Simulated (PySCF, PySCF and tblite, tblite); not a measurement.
# 3-hydroxy-1-fluorobenzene (C6H5FO): conformers and averaged spectra

Which conformers does 3-hydroxy-1-fluorobenzene (C6H5FO) (`Oc1cccc(F)c1`) populate, and what do their averaged NMR parameters look like?

Computed with tblite 0.8.0 (tight binding) and PySCF 2.14.0 (DFT, with response routines of our own); each step states its level. Atoms count from 0 throughout.

### 1 The molecule as given

13 atoms, charge 0, multiplicity 1; geometry from: MMFF94s geometry.

Bonds of the start (Å): C1–C2 1.39, C1–C7 1.38, C2–C3 1.41, C2–H9 1.08, C3–C4 1.39, C3–H10 1.10, C4–C5 1.39, C4–H11 1.09, C5–C7 1.40, C5–F6 1.34, C7–H12 1.07, O0–C1 1.38, O0–H8 0.97.

### 2 GFN2-xTB relaxation, conformer 1

The job: settings as JSON, then the geometry in Å.

```
{"job": {"xc": "GFN2-xTB", "basis": "xTB", "kind": "relax"}, "charge": 0, "multiplicity": 1}
O      2.498100    -0.263800    -0.029200
C      1.126500    -0.134600    -0.022800
C      0.386800    -1.312600     0.046800
C     -1.017500    -1.230200     0.052700
C     -1.647700     0.004200     0.029700
C     -0.880600     1.162800    -0.036600
F     -1.482600     2.360000    -0.075100
C      0.520300     1.110300    -0.047900
H      2.889000     0.622800    -0.067400
H      0.872000    -2.275400     0.077900
H     -1.610300    -2.150700     0.103600
H     -2.733000     0.077600     0.037000
H      1.074500     2.029900    -0.086300
```

Run with:

```
> OMP_NUM_THREADS=1 python ens_run.py task.json out
```

The driver reads the study from task.json and runs its stages one after another.

The program printed:

```text
step      E/eV     max force
  0    -658.03204    1.309
  1    -658.06857    0.667
  2    -658.08030    0.226
  3    -658.08505    0.143
  4    -658.08679    0.083
  5    -658.08722    0.053
  6    -658.08742    0.036
  7    -658.08742    0.036
  8    -658.08750    0.029
  9    -658.08763    0.024
 10    -658.08768    0.017
 11    -658.08771    0.016
 12    -658.08774    0.013
 13    -658.08776    0.009
 14    -658.08777    0.009
 15    -658.08778    0.007
 16    -658.08779    0.008
 17    -658.08779    0.008
 18    -658.08780    0.005
 19    -658.08780    0.004
```

Relaxing gained 0.056 eV and moved the atoms by 0.02 Å on average (rms).

**GFN2-xTB relaxation, conformer 2**

The job: settings as JSON, then the geometry in Å.

```
{"job": {"xc": "GFN2-xTB", "basis": "xTB", "kind": "relax"}, "charge": 0, "multiplicity": 1}
O      2.432600    -0.602600     0.156400
C      1.096100    -0.276200     0.061500
C      0.691300     1.038400    -0.062200
C     -0.683800     1.334800    -0.159000
C     -1.616200     0.288500    -0.090500
C     -1.179600    -1.023600     0.036300
F     -2.072300    -2.012300     0.085200
C      0.186000    -1.314700     0.128600
H      2.952600     0.213700     0.108000
H      1.394000     1.856000    -0.103100
H     -1.023000     2.353500    -0.258900
H     -2.682700     0.491700    -0.160800
H      0.500600    -2.346600     0.240800
```

The program printed:

```text
step      E/eV     max force
  0    -658.01030    1.625
  1    -658.05892    0.669
  2    -658.07191    0.255
  3    -658.07602    0.156
  4    -658.07832    0.098
  5    -658.07871    0.062
  6    -658.07889    0.036
  7    -658.07889    0.036
  8    -658.07897    0.029
  9    -658.07912    0.025
 10    -658.07919    0.017
 11    -658.07922    0.017
 12    -658.07925    0.012
 13    -658.07927    0.010
 14    -658.07928    0.008
 15    -658.07929    0.008
 16    -658.07930    0.010
 17    -658.07931    0.009
 18    -658.07931    0.005
 19    -658.07931    0.004
 20    -658.07931    0.003
```

The energy fell by 0.069 eV, and the atoms moved 0.02 Å (root mean square).

### 3 DFT optimisation, start 1: PBE0-D3(BJ)/def2-SVP

The job: settings as JSON, then the geometry in Å.

```
{"job": {"kind": "geom", "xc": "PBE0", "basis": "def2-SVP", "d3": "d3bj", "grid": 1, "maxiter": 40}, "charge": 0, "multiplicity": 1}
O      2.484005    -0.258592    -0.027555
C      1.133831    -0.139826    -0.012250
C      0.389452    -1.137958     0.612823
C     -0.988169    -1.054099     0.649886
C     -1.651080     0.015883     0.070051
C     -0.895333     0.994982    -0.544571
F     -1.517168     2.047589    -1.117078
C      0.484760     0.940496    -0.598054
H      2.894564     0.613877    -0.067559
H      0.913103    -1.966717     1.060503
H     -1.556283    -1.831725     1.136505
H     -2.725385     0.096662     0.088934
H      1.035711     1.729456    -1.089422
```

The program printed:

```text
step      E/eV     max force
  0    -11047.09600   0.9575
  1    -11047.14113   1.1545
  2    -11047.14356   0.6492
  3    -11047.16324   0.3978
  4    -11047.16659   0.4703
  5    -11047.17085   0.1409
  6    -11047.17222   0.3500
  7    -11047.17319   0.0610
  8    -11047.17335   0.0100
```

It took 54 s on 1 thread of Arm Neoverse V2, shared host; peak memory 0.52 GiB.

Relaxing gained 0.077 eV and moved the atoms by 0.10 Å on average (rms).

### 4 DFT optimisation, start 2: PBE0-D3(BJ)/def2-SVP

The job: settings as JSON, then the geometry in Å.

```
{"job": {"kind": "geom", "xc": "PBE0", "basis": "def2-SVP", "d3": "d3bj", "grid": 1, "maxiter": 40}, "charge": 0, "multiplicity": 1}
O      2.419394    -0.595524     0.157794
C      1.104452    -0.276035     0.071862
C      0.657175     0.854347    -0.604714
C     -0.695039     1.139860    -0.665952
C     -1.620385     0.310022    -0.058840
C     -1.155036    -0.809010     0.609066
F     -2.043496    -1.629199     1.206677
C      0.186513    -1.120648     0.688473
H      2.958407     0.203397     0.108170
H      1.372097     1.509673    -1.083459
H     -1.029950     2.019807    -1.193381
H     -2.677455     0.515657    -0.096598
H      0.524862    -1.997614     1.214414
```

The program printed:

```text
step      E/eV     max force
  0    -11047.09857   0.9302
  1    -11047.14297   1.1816
  2    -11047.14503   0.6541
  3    -11047.16506   0.3729
  4    -11047.16857   0.5004
  5    -11047.17292   0.1929
  6    -11047.17514   0.2900
  7    -11047.17586   0.1108
  8    -11047.17612   0.0148
```

Wall time 54 s (1 thread of Arm Neoverse V2, shared host); peak memory 0.52 GiB.

Gain 0.078 eV; displacement 0.10 Å root mean square.

### 5 Shieldings, conformer 1: PBE0/pcSseg-1 in chloroform

The job: settings as JSON, then the geometry in Å.

```
{"job": {"xc": "PBE0", "basis": "pcSseg-1", "solvent": "chloroform", "kind": "nmr", "pop": true}, "charge": 0, "multiplicity": 1}
O      2.487527    -0.223277     0.081806
C      1.144961    -0.116864     0.054399
C      0.394433    -1.137722     0.650427
C     -0.993888    -1.064319     0.640278
C     -1.661257     0.008024     0.046987
C     -0.893580     1.006269    -0.536533
F     -1.498821     2.043202    -1.112447
C      0.495804     0.966612    -0.545035
H      2.880170     0.543825    -0.348118
H      0.920427    -1.973980     1.113114
H     -1.575072    -1.863299     1.106797
H     -2.749215     0.081449     0.029752
H      1.050520     1.780106    -1.019215
```

The program printed:

```text
coarse grid: 11792 points
cycle   1  E = -406.0785995626  dE =  1.481e+00  |g| = 6.798e-01  |ddm| = 3.574e+00
cycle   2  E = -406.0242082951  dE =  5.439e-02  |g| = 8.923e-01  |ddm| = 1.244e+00
cycle   3  E = -406.1608363862  dE = -1.366e-01  |g| = 1.052e-01  |ddm| = 7.688e-01
cycle   4  E = -406.1631596368  dE = -2.323e-03  |g| = 3.401e-02  |ddm| = 1.074e-01
cycle   5  E = -406.1634198679  dE = -2.602e-04  |g| = 9.653e-03  |ddm| = 3.323e-02
cycle   6  E = -406.1634404285  dE = -2.056e-05  |g| = 2.615e-03  |ddm| = 9.261e-03
cycle   7  E = -406.1634419288  dE = -1.500e-06  |g| = 7.856e-04  |ddm| = 2.620e-03
final grid: 116920 points
cycle   8  E = -406.2261663604  dE = -2.601e-05  |g| = 9.016e-03  |ddm| = 3.382e-02
cycle   9  E = -406.2261491844  dE =  1.718e-05  |g| = 1.340e-02  |ddm| = 1.742e-02
cycle  10  E = -406.2261832057  dE = -3.402e-05  |g| = 9.944e-04  |ddm| = 1.058e-02
cycle  11  E = -406.2261834064  dE = -2.008e-07  |g| = 1.491e-04  |ddm| = 9.189e-04
cycle  12  E = -406.2261834102  dE = -3.746e-09  |g| = 7.038e-05  |ddm| = 1.670e-04
cycle  13  E = -406.2261834113  dE = -1.098e-09  |g| = 2.378e-05  |ddm| = 8.458e-05
cycle  14  E = -406.2261834114  dE = -1.415e-10  |g| = 5.053e-06  |ddm| = 2.337e-05
converged SCF energy = -406.2261834114

GIAO shielding tensors (ppm)
atom      isotropic    diamagn.    paramagn.     s11        s22        s33       span
  0 O      209.554     389.815    -180.261    151.914    234.405    242.342     90.428
  1 C       20.519     254.809    -234.289    -67.569      9.620    119.508    187.078
  2 C       69.532     252.687    -183.155    -14.952     56.322    167.225    182.177
  3 C       47.304     254.316    -207.011    -60.234     26.708    175.439    235.674
  4 C       73.534     256.001    -182.467     -7.583     60.170    168.017    175.600
  5 C       13.297     252.854    -239.557    -76.489     31.837     84.542    161.031
  6 F      292.080     477.905    -185.825    219.250    292.221    364.769    145.519
  7 C       79.361     258.034    -178.674     16.053     71.068    150.961    134.908
  8 H       26.475      31.227      -4.752     18.296     25.390     35.740     17.444
  9 H       24.363      29.954      -5.591     20.879     25.017     27.192      6.313
 10 H       23.759      29.557      -5.799     20.540     24.687     26.049      5.508
 11 H       24.453      29.496      -5.043     21.096     25.342     26.921      5.825
 12 H       24.682      30.900      -6.218     20.809     25.283     27.953      7.145
```

Wall time 13 s (1 thread of Arm Neoverse V2, shared host); peak memory 0.97 GiB.

In short: HOMO -6.73 eV, LUMO -0.34 eV; dipole 1.11 D.

### 6 Single-point energy, conformer 1: CAM-B3LYP/def2-TZVP in chloroform

Changed since step 5:

```diff
@@ -1,2 +1,2 @@
-{"job": {"xc": "PBE0", "basis": "pcSseg-1", "solvent": "chloroform", "kind": "nmr", "pop": true}, "charge": 0, "multiplicity": 1}
+{"job": {"xc": "CAM-B3LYP", "basis": "def2-TZVP", "solvent": "chloroform", "kind": "sp"}, "charge": 0, "multiplicity": 1}
 O      2.487527    -0.223277     0.081806
```

The program printed:

```text
coarse grid: 11792 points
cycle   1  E = -406.6090802885  dE =  1.681e+00  |g| = 7.422e-01  |ddm| = 5.678e+00
cycle   2  E = -406.5865066790  dE =  2.257e-02  |g| = 8.793e-01  |ddm| = 2.479e+00
cycle   3  E = -406.7062411406  dE = -1.197e-01  |g| = 8.496e-02  |ddm| = 1.635e+00
cycle   4  E = -406.7074546290  dE = -1.213e-03  |g| = 3.579e-02  |ddm| = 1.145e-01
cycle   5  E = -406.7077340092  dE = -2.794e-04  |g| = 7.504e-03  |ddm| = 3.408e-02
cycle   6  E = -406.7077451544  dE = -1.115e-05  |g| = 2.191e-03  |ddm| = 1.319e-02
cycle   7  E = -406.7077463072  dE = -1.153e-06  |g| = 5.642e-04  |ddm| = 2.822e-03
final grid: 116920 points
cycle   8  E = -406.7021187379  dE = -4.529e-05  |g| = 3.757e-03  |ddm| = 6.175e-02
cycle   9  E = -406.7021190891  dE = -3.512e-07  |g| = 3.723e-03  |ddm| = 7.992e-03
cycle  10  E = -406.7021215575  dE = -2.468e-06  |g| = 6.479e-04  |ddm| = 4.657e-03
cycle  11  E = -406.7021216102  dE = -5.273e-08  |g| = 1.865e-04  |ddm| = 1.121e-03
cycle  12  E = -406.7021216170  dE = -6.712e-09  |g| = 3.759e-05  |ddm| = 4.428e-04
cycle  13  E = -406.7021216172  dE = -2.697e-10  |g| = 1.733e-05  |ddm| = 6.190e-05
converged SCF energy = -406.7021216172
```

It took 18 s on 1 thread of Arm Neoverse V2, shared host; peak memory 1.2 GiB.

In short: HOMO -7.88 eV, LUMO 0.75 eV; dipole 1.06 D.

### 7 Shieldings, conformer 2: PBE0/pcSseg-1 in chloroform

The job: settings as JSON, then the geometry in Å.

```
{"job": {"xc": "PBE0", "basis": "pcSseg-1", "solvent": "chloroform", "kind": "nmr", "pop": false}, "charge": 0, "multiplicity": 1}
O      2.419414    -0.557782     0.271802
C      1.114760    -0.249229     0.138694
C      0.674476     0.883966    -0.555569
C     -0.690214     1.145966    -0.655728
C     -1.630964     0.297859    -0.077392
C     -1.165580    -0.822424     0.604799
F     -2.047019    -1.650277     1.162908
C      0.184930    -1.113014     0.726053
H      2.950905     0.112120    -0.171513
H      1.402287     1.557935    -1.016671
H     -1.026243     2.032573    -1.198663
H     -2.703273     0.485091    -0.144042
H      0.518059    -1.998050     1.268834
```

The program printed:

```text
coarse grid: 11792 points
cycle   1  E = -406.0786850433  dE =  1.478e+00  |g| = 6.790e-01  |ddm| = 3.572e+00
cycle   2  E = -406.0290854399  dE =  4.960e-02  |g| = 8.816e-01  |ddm| = 1.161e+00
cycle   3  E = -406.1607663627  dE = -1.317e-01  |g| = 9.789e-02  |ddm| = 6.827e-01
cycle   4  E = -406.1626947743  dE = -1.928e-03  |g| = 3.259e-02  |ddm| = 9.662e-02
cycle   5  E = -406.1629288457  dE = -2.341e-04  |g| = 9.013e-03  |ddm| = 3.060e-02
cycle   6  E = -406.1629461670  dE = -1.732e-05  |g| = 2.447e-03  |ddm| = 8.347e-03
cycle   7  E = -406.1629474321  dE = -1.265e-06  |g| = 6.452e-04  |ddm| = 2.360e-03
final grid: 116920 points
cycle   8  E = -406.2262874111  dE = -2.909e-05  |g| = 9.194e-03  |ddm| = 3.594e-02
cycle   9  E = -406.2262696258  dE =  1.779e-05  |g| = 1.367e-02  |ddm| = 1.769e-02
cycle  10  E = -406.2263049771  dE = -3.535e-05  |g| = 1.033e-03  |ddm| = 1.059e-02
cycle  11  E = -406.2263051954  dE = -2.183e-07  |g| = 1.503e-04  |ddm| = 9.534e-04
cycle  12  E = -406.2263051994  dE = -3.998e-09  |g| = 6.538e-05  |ddm| = 1.686e-04
cycle  13  E = -406.2263052002  dE = -8.037e-10  |g| = 2.410e-05  |ddm| = 7.083e-05
converged SCF energy = -406.2263052002

GIAO shielding tensors (ppm)
atom      isotropic    diamagn.    paramagn.     s11        s22        s33       span
  0 O      209.536     389.656    -180.120    152.950    233.699    241.960     89.010
  1 C       20.326     254.689    -234.364    -68.061      9.527    119.511    187.571
  2 C       70.992     256.773    -185.780    -11.718     65.146    159.549    171.268
  3 C       47.755     255.021    -207.266    -59.983     28.198    175.051    235.034
  4 C       72.941     255.903    -182.962     -8.433     59.371    167.885    176.318
  5 C       12.722     252.828    -240.106    -76.929     31.008     84.086    161.016
  6 F      291.164     477.676    -186.512    217.076    290.623    365.793    148.718
  7 C       78.299     254.045    -175.746     13.934     63.256    157.707    143.773
  8 H       26.426      31.221      -4.795     18.332     24.989     35.956     17.624
  9 H       24.599      31.499      -6.900     21.037     25.394     27.367      6.330
 10 H       23.820      29.955      -6.135     20.574     24.732     26.153      5.580
 11 H       24.446      29.483      -5.037     21.099     25.417     26.821      5.722
 12 H       24.474      29.391      -4.917     20.648     25.093     27.680      7.032
```

Wall time 12 s (1 thread of Arm Neoverse V2, shared host); peak memory 0.99 GiB.

In short: HOMO -6.75 eV, LUMO -0.35 eV; dipole 3.36 D.

(Part 1 of 2 ends here.)
